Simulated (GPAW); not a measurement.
The system is ZnGaP.

```
Zn Ga P
1.0
     4.01594    0.00000    0.00000
    -2.00797    3.47791    0.00000
     0.00000    0.00000    4.40420
Zn Ga P
1 1 1
Direct
  0.00000 0.00000 0.50000
  0.66667 0.33333 0.00000
  0.33333 0.66667 0.50000
```

The cell was built by a generator and needn't be a form met in nature.

```yaml
Program: GPAW 26.7.0
Task: relaxation of cell and atoms
Functional: PBEsol
Dispersion: D3(BJ)
Potentials_or_basis: PAW data sets generated in the run's folder for this functional
Cutoff: 600 eV
Basis: pw
k_mesh: 8 × 8 × 6
Occupations: fermi-dirac, width 0.05 eV
Spin: no spin polarisation
```

At the start: pressure -4.7 GPa; volume 20.50 Å³/atom.

Q: Where does the relaxation end?

A: Over 11 steps the energy falls by 46.7 meV/atom and the volume is 17.90 Å³/atom (-12.7 %); space group P-6m2 (No. 187, to 0.05 Å).

The path:
```
step  energy change (eV)  largest force (eV/Å)  pressure (GPa)  volume (Å³)
   1              0.0000                0.0000           -4.72        61.51
   2             -0.0155                0.0000           -4.69        60.99
   3              0.0514                0.0000            9.70        50.13
   4             -0.1031                0.0000           -1.29        56.70
   5             -0.1092                0.0000           -0.28        55.81
   6             -0.1128                0.0000            0.32        55.25
   7             -0.1194                0.0000            0.99        54.50
   8             -0.1293                0.0000            1.39        53.73
   9             -0.1374                0.0000            0.88        53.53
  10             -0.1400                0.0000            0.18        53.64
  11             -0.1400                0.0000            0.03        53.71
```

Final structure:
```xyz
3
Lattice="3.9305 0.0000 0.0000 -1.9653 3.4039 0.0000 0.0000 0.0000 4.0141" Properties=species:S:1:pos:R:3 pbc="T T T"
Zn    0.0000    0.0000    2.0071
Ga    1.9653    1.1346    0.0000
P     0.0000    2.2693    2.0071
```

Caveat: the data sets keep Ga 3d, Li 1s and Be 1s frozen, and some such compounds lay over 1.5 % in volume off other programs; the real-space grid changes only in steps as the cell moves; pairwise dispersion overbinds metals, which lowers pressure and volume.

Timing: the PBEsol+D3(BJ) cell relaxation behind this (3 atoms in its input) took 5.4 min (wall time) on one thread of Arm Neoverse V1. The host was shared, so the time is rough.
